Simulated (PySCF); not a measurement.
# CH9AsBN: NMR shifts at several levels of theory, part 2 of 2

PySCF 2.14.0. Atoms count from 0. Earlier steps stand in the parts before.

**9. NMR shieldings: wB97X-D/pcSseg-2**

What the job is given:

```
{"job": {"kind": "nmr", "xc": "wB97X-D", "basis": "pcSseg-2", "pop": false}, "charge": 0, "multiplicity": 1}
C     -1.694578     0.639089    -0.175275
N     -0.915210    -0.565517    -0.032347
B     -0.509828    -1.431161    -1.039155
As     2.057751     0.862650     0.736079
H     -1.143807     1.523049     0.189259
H     -2.643394     0.581428     0.384143
H     -1.932739     0.796284    -1.235785
H     -0.651063    -0.769805     0.926005
H     -0.820908    -1.188349    -2.183465
H      0.147696    -2.402689    -0.742949
H      1.843110     1.387663    -0.677469
H      3.425392     1.528779     0.852137
H      2.657858    -0.442065     0.232329
```

Level: GIAO wB97X-D/pcSseg-2 NMR shielding, non-relativistic, gas phase.

Standard output:

```text
coarse grid: 45064 points
cycle   1  E = -2359.0911882926  dE = -9.493e-01  |g| = 8.774e-01  |ddm| = 2.219e+00
cycle   2  E = -2359.1029679942  dE = -1.178e-02  |g| = 6.919e-01  |ddm| = 3.688e-01
cycle   3  E = -2359.1279655532  dE = -2.500e-02  |g| = 1.081e-01  |ddm| = 1.772e-01
cycle   4  E = -2359.1289416339  dE = -9.761e-04  |g| = 1.486e-02  |ddm| = 4.361e-02
cycle   5  E = -2359.1289928334  dE = -5.120e-05  |g| = 6.446e-03  |ddm| = 1.418e-02
cycle   6  E = -2359.1290021443  dE = -9.311e-06  |g| = 2.209e-03  |ddm| = 5.755e-03
final grid: 94832 points
cycle   7  E = -2359.1289644192  dE = -3.111e-06  |g| = 2.128e-03  |ddm| = 4.924e-03
cycle   8  E = -2359.1289643004  dE =  1.188e-07  |g| = 2.399e-03  |ddm| = 2.012e-03
cycle   9  E = -2359.1289652809  dE = -9.805e-07  |g| = 1.094e-04  |ddm| = 9.646e-04
cycle  10  E = -2359.1289652857  dE = -4.805e-09  |g| = 4.478e-05  |ddm| = 1.851e-04
cycle  11  E = -2359.1289652866  dE = -8.740e-10  |g| = 2.342e-05  |ddm| = 8.075e-05
converged SCF energy = -2359.1289652866

GIAO shielding tensors (ppm)
atom      isotropic    diamagn.    paramagn.     s11        s22        s33       span
  0 C      145.783     238.720     -92.937    125.006    129.186    183.157     58.151
  1 N      126.659     323.994    -197.336      0.243    157.507    222.225    221.982
  2 B       61.267     195.584    -134.317     26.333     43.401    114.067     87.735
  3 As    1865.219    2877.505   -1012.286   1791.226   1882.542   1921.889    130.663
  4 H       28.384      30.427      -2.042     23.565     29.368     32.220      8.655
  5 H       28.521      27.646       0.875     24.450     26.314     34.798     10.348
  6 H       28.419      29.352      -0.933     25.743     26.929     32.585      6.842
  7 H       26.918      34.734      -7.817     24.568     25.974     30.210      5.642
  8 H       26.673      30.728      -4.054     24.150     27.122     28.748      4.597
  9 H       26.816      30.872      -4.056     24.281     26.759     29.406      5.125
 10 H       29.093      30.663      -1.570     22.438     25.010     39.832     17.394
 11 H       28.921      28.299       0.622     22.159     23.100     41.504     19.345
 12 H       28.930      30.277      -1.347     21.883     24.829     40.079     18.196
```

Wall time 98 s (1 thread of Arm Neoverse N1, shared host); peak memory 1.4 GiB.

Key values: δ C0 38.6, N1 133.4, B2 38.7, As3 24, H8 4.68, H9 4.54 ppm.

**10. Nuclear shieldings: LC-wPBE/pcSseg-2**

The job, as its differences from that of step 9:

```diff
@@ -1,2 +1,2 @@
-{"job": {"kind": "nmr", "xc": "wB97X-D", "basis": "pcSseg-2", "pop": false}, "charge": 0, "multiplicity": 1}
+{"job": {"kind": "nmr", "xc": "LC-wPBE", "basis": "pcSseg-2", "pop": false}, "charge": 0, "multiplicity": 1}
 C     -1.694578     0.639089    -0.175275
```

With the program's defaults for keys left out, this is: GIAO LC-wPBE/pcSseg-2 NMR shielding, non-relativistic, gas phase.

Standard output:

```text
coarse grid: 45064 points
cycle   1  E = -2358.6769199784  dE = -9.233e-01  |g| = 9.920e-01  |ddm| = 2.220e+00
cycle   2  E = -2358.6942794296  dE = -1.736e-02  |g| = 8.049e-01  |ddm| = 3.846e-01
cycle   3  E = -2358.7232642117  dE = -2.898e-02  |g| = 1.160e-01  |ddm| = 1.815e-01
cycle   4  E = -2358.7242694188  dE = -1.005e-03  |g| = 1.215e-02  |ddm| = 4.659e-02
cycle   5  E = -2358.7243285087  dE = -5.909e-05  |g| = 4.902e-03  |ddm| = 1.921e-02
cycle   6  E = -2358.7243353989  dE = -6.890e-06  |g| = 1.464e-03  |ddm| = 5.546e-03
final grid: 94832 points
cycle   7  E = -2358.7242841891  dE = -5.292e-07  |g| = 1.257e-03  |ddm| = 2.341e-03
cycle   8  E = -2358.7242842625  dE = -7.339e-08  |g| = 1.180e-03  |ddm| = 1.167e-03
cycle   9  E = -2358.7242845227  dE = -2.603e-07  |g| = 1.012e-04  |ddm| = 5.020e-04
cycle  10  E = -2358.7242845280  dE = -5.254e-09  |g| = 4.693e-05  |ddm| = 1.768e-04
cycle  11  E = -2358.7242845294  dE = -1.424e-09  |g| = 5.512e-06  |ddm| = 1.279e-04
cycle  12  E = -2358.7242845294  dE = -1.182e-11  |g| = 1.393e-06  |ddm| = 1.095e-05
converged SCF energy = -2358.7242845294

GIAO shielding tensors (ppm)
atom      isotropic    diamagn.    paramagn.     s11        s22        s33       span
  0 C      150.799     236.524     -85.725    130.399    134.689    187.310     56.912
  1 N      133.513     322.460    -188.947      3.414    166.870    230.255    226.841
  2 B       57.530     194.692    -137.162     19.100     36.737    116.755     97.655
  3 As    1884.096    2876.845    -992.749   1808.109   1903.484   1940.693    132.584
  4 H       28.436      30.096      -1.660     23.546     29.377     32.385      8.839
  5 H       28.566      27.900       0.667     24.424     26.285     34.990     10.566
  6 H       28.395      29.344      -0.948     25.512     26.867     32.807      7.296
  7 H       26.884      34.335      -7.451     24.490     25.779     30.382      5.892
  8 H       26.512      30.678      -4.166     23.849     26.986     28.700      4.850
  9 H       26.638      30.799      -4.161     24.015     26.625     29.275      5.259
 10 H       29.015      30.355      -1.340     22.228     24.847     39.970     17.742
 11 H       28.863      28.058       0.805     21.998     22.957     41.633     19.636
 12 H       28.863      30.005      -1.142     21.713     24.645     40.230     18.517
```

Run time: 1.9 min. Hardware: 1 thread of Arm Neoverse N1, shared host; peak memory 1.3 GiB.

This run: δ C0 37.5, N1 130.6, B2 41.4, As3 24, H8 4.81, H9 4.68 ppm.

**11. NMR shieldings: PBE0/STO-3G**

The job, as its differences from that of step 10:

```diff
@@ -1,2 +1,2 @@
-{"job": {"kind": "nmr", "xc": "LC-wPBE", "basis": "pcSseg-2", "pop": false}, "charge": 0, "multiplicity": 1}
+{"job": {"kind": "nmr", "xc": "PBE0", "basis": "STO-3G", "pop": true}, "charge": 0, "multiplicity": 1}
 C     -1.694578     0.639089    -0.175275
```

Method: GIAO PBE0/STO-3G NMR shielding, non-relativistic, gas phase.

Standard output:

```text
coarse grid: 45064 points
cycle   1  E = -2331.7526742055  dE = -2.741e+00  |g| = 5.003e-01  |ddm| = 3.946e+00
cycle   2  E = -2331.7936123543  dE = -4.094e-02  |g| = 4.073e-01  |ddm| = 1.422e+00
cycle   3  E = -2331.8500852458  dE = -5.647e-02  |g| = 1.065e-01  |ddm| = 6.738e-01
cycle   4  E = -2331.8536468424  dE = -3.562e-03  |g| = 1.024e-02  |ddm| = 1.489e-01
cycle   5  E = -2331.8536921544  dE = -4.531e-05  |g| = 8.689e-04  |ddm| = 1.833e-02
cycle   6  E = -2331.8536924758  dE = -3.214e-07  |g| = 2.439e-04  |ddm| = 1.957e-03
final grid: 94832 points
cycle   7  E = -2331.8536842364  dE = -1.182e-08  |g| = 1.545e-04  |ddm| = 5.926e-04
cycle   8  E = -2331.8536842373  dE = -8.390e-10  |g| = 1.565e-04  |ddm| = 4.300e-04
cycle   9  E = -2331.8536842451  dE = -7.842e-09  |g| = 2.782e-05  |ddm| = 2.211e-04
cycle  10  E = -2331.8536842454  dE = -2.337e-10  |g| = 4.879e-07  |ddm| = 3.581e-05
converged SCF energy = -2331.8536842454

GIAO shielding tensors (ppm)
atom      isotropic    diamagn.    paramagn.     s11        s22        s33       span
  0 C      195.286     244.549     -49.263    179.060    180.909    225.889     46.829
  1 N      228.568     312.656     -84.088    149.580    249.016    287.107    137.527
  2 B       89.064     199.866    -110.802     58.124     65.519    143.548     85.424
  3 As    2464.110    2853.376    -389.266   2454.097   2467.126   2471.107     17.010
  4 H       30.310      31.136      -0.826     25.052     30.046     35.832     10.780
  5 H       30.438      28.870       1.569     26.276     27.176     37.864     11.588
  6 H       30.224      30.597      -0.373     26.190     28.115     36.368     10.177
  7 H       28.636      32.115      -3.479     25.650     26.405     33.853      8.203
  8 H       28.439      32.514      -4.075     25.763     28.560     30.992      5.229
  9 H       28.351      32.504      -4.153     25.782     28.418     30.852      5.070
 10 H       31.837      33.440      -1.603     24.964     28.018     42.530     17.565
 11 H       31.728      30.502       1.226     24.855     26.169     44.160     19.306
 12 H       31.788      32.890      -1.103     24.643     27.756     42.965     18.322
```

Run time: 6.3 s. Hardware: 1 thread of Arm Neoverse N1, shared host; peak memory 0.58 GiB.

This run: δ C0 39.4, N1 66.1, B2 39.7, As3 -2, H9 4.25, H8 4.17 ppm.

**12. NMR shieldings: PBE0/6-31G**

The job, as its differences from that of step 11:

```diff
@@ -1,2 +1,2 @@
-{"job": {"kind": "nmr", "xc": "PBE0", "basis": "STO-3G", "pop": true}, "charge": 0, "multiplicity": 1}
+{"job": {"kind": "nmr", "xc": "PBE0", "basis": "6-31G", "pop": true}, "charge": 0, "multiplicity": 1}
 C     -1.694578     0.639089    -0.175275
```

Method: GIAO PBE0/6-31G NMR shielding, non-relativistic, gas phase.

Standard output:

```text
coarse grid: 45064 points
cycle   1  E = -2358.1369593658  dE = -7.973e-01  |g| = 2.927e-01  |ddm| = 2.946e+00
cycle   2  E = -2358.1411133235  dE = -4.154e-03  |g| = 2.943e-01  |ddm| = 6.318e-01
cycle   3  E = -2358.1592109259  dE = -1.810e-02  |g| = 6.058e-02  |ddm| = 3.003e-01
cycle   4  E = -2358.1600903667  dE = -8.794e-04  |g| = 1.647e-02  |ddm| = 6.318e-02
cycle   5  E = -2358.1601431214  dE = -5.275e-05  |g| = 2.810e-03  |ddm| = 1.263e-02
cycle   6  E = -2358.1601447446  dE = -1.623e-06  |g| = 6.173e-04  |ddm| = 3.264e-03
final grid: 94832 points
cycle   7  E = -2358.1601225685  dE = -4.461e-08  |g| = 5.813e-04  |ddm| = 1.593e-03
cycle   8  E = -2358.1601225699  dE = -1.396e-09  |g| = 5.981e-04  |ddm| = 1.119e-03
cycle   9  E = -2358.1601226614  dE = -9.150e-08  |g| = 6.112e-05  |ddm| = 5.322e-04
cycle  10  E = -2358.1601226624  dE = -9.363e-10  |g| = 1.186e-05  |ddm| = 5.367e-05
converged SCF energy = -2358.1601226624

GIAO shielding tensors (ppm)
atom      isotropic    diamagn.    paramagn.     s11        s22        s33       span
  0 C      163.256     243.434     -80.178    144.870    147.512    197.386     52.516
  1 N      146.764     323.132    -176.368     29.744    176.404    234.144    204.400
  2 B       81.470     197.383    -115.913     52.456     62.004    129.950     77.493
  3 As    2060.105    2872.589    -812.485   2007.880   2069.925   2102.509     94.629
  4 H       29.426      28.838       0.588     24.023     30.569     33.687      9.664
  5 H       29.616      28.408       1.208     25.250     27.384     36.212     10.962
  6 H       29.616      29.515       0.101     26.534     28.101     34.213      7.679
  7 H       28.261      32.149      -3.887     25.863     26.648     32.273      6.410
  8 H       27.124      31.005      -3.881     24.450     27.677     29.245      4.795
  9 H       27.161      30.995      -3.833     24.468     27.176     29.839      5.371
 10 H       30.022      30.434      -0.412     23.186     26.099     40.781     17.595
 11 H       29.908      29.215       0.693     23.033     24.170     42.520     19.486
 12 H       29.938      30.210      -0.272     22.595     25.947     41.273     18.677
```

It took 12 s on 1 thread of Arm Neoverse N1, shared host; peak memory 0.58 GiB.

This run: δ C0 36.3, N1 113.9, B2 31.7, As3 16, H8 5.49, H9 5.45 ppm.

**13. Side by side: NMR shifts**

Shifts (ppm) of some atoms, chosen among heavy atoms and hydrogens apart, with basis size and wall time:

| run | C0 | H12 | H11 | H10 | N1 | B2 | As3 | functions | time |
| --- | --- | --- | --- | --- | --- | --- | --- | --- | --- |
| PBE0/pcSseg-2 | 38.8 | 2.44 | 2.44 | 2.26 | 140.1 | 39.1 | 26 | 297 | 73 s |
| mPW1PW91/pcSseg-2 | 38.9 | 2.45 | 2.44 | 2.27 | 138.6 | 39.1 | 25 | 297 | 72 s |
| WP04/pcSseg-2 | 39.7 | 2.14 | 2.14 | 1.99 | 123.8 | 39.4 | 21 | 297 | 75 s |
| B97-2/pcSseg-2 | 38.8 | 2.44 | 2.44 | 2.27 | 134.3 | 37.6 | 26 | 297 | 74 s |
| BHandHLYP/pcSseg-2 | 37.5 | 2.44 | 2.44 | 2.28 | 130.7 | 40.8 | 27 | 297 | 74 s |
| CAM-B3LYP/pcSseg-2 | 38.2 | 2.43 | 2.43 | 2.25 | 139.6 | 40.8 | 27 | 297 | 1.7 min |
| wB97X-D/pcSseg-2 | 38.6 | 2.43 | 2.44 | 2.26 | 133.4 | 38.7 | 24 | 297 | 98 s |
| LC-wPBE/pcSseg-2 | 37.5 | 2.45 | 2.45 | 2.30 | 130.6 | 41.4 | 24 | 297 | 1.9 min |
| PBE0/STO-3G | 39.4 | 0.82 | 0.88 | 0.77 | 66.1 | 39.7 | -2 | 42 | 6.3 s |
| PBE0/6-31G | 36.3 | 2.67 | 2.70 | 2.59 | 113.9 | 31.7 | 16 | 72 | 12 s |

**14. Results**

This closing draws on all 2 parts.

```
                                   quantity                                                     value
                                point group                                                        C1
       rotational constants (main isotopes)                                      7.84, 1.37, 1.22 GHz
     13C shifts against TMS (PBE0/pcSseg-2)                                                  38.8 ppm
      1H shifts against TMS (PBE0/pcSseg-2)  4.73, 4.61, 4.59, 3.02, 2.93, 2.87, 2.44, 2.44, 2.26 ppm
     15N shifts against NH3 (PBE0/pcSseg-2)                                                 140.1 ppm
11B shifts against BF3·OEt2 (PBE0/pcSseg-2)                                                  39.1 ppm
   75As shifts against AsH3 (PBE0/pcSseg-2)                                                    26 ppm
                   range of the shift of N1                                         66.1 to 140.1 ppm
              property runs in this session          10, of which 0 failed and 1 gave unsound results
```

In words: Single values in the summary come from the first run of each kind that ended normally (PBE0/pcSseg-2), which need not be the best level. Over 4 steps the energy fell by 0.195 eV; of the close pairs, B2–H8 changed most, 1.142 to 1.210 Å. Shifts at one fixed geometry are not the observed spectrum, which averages over the motion. At PBE0/pcSseg-2: The widest tensor belongs to N1: span 227 ppm, with a paramagnetic part of -202 ppm. In ppm, N1 moves most: its shift spreads over 73.9 ppm, from 66.1 (PBE0/STO-3G) to 140.1 (PBE0/pcSseg-2). A minimal basis is unusable for shieldings, so that end is no result. Spin-orbit coupling is left out, which matters for shieldings and couplings at and beside the heavy atoms.
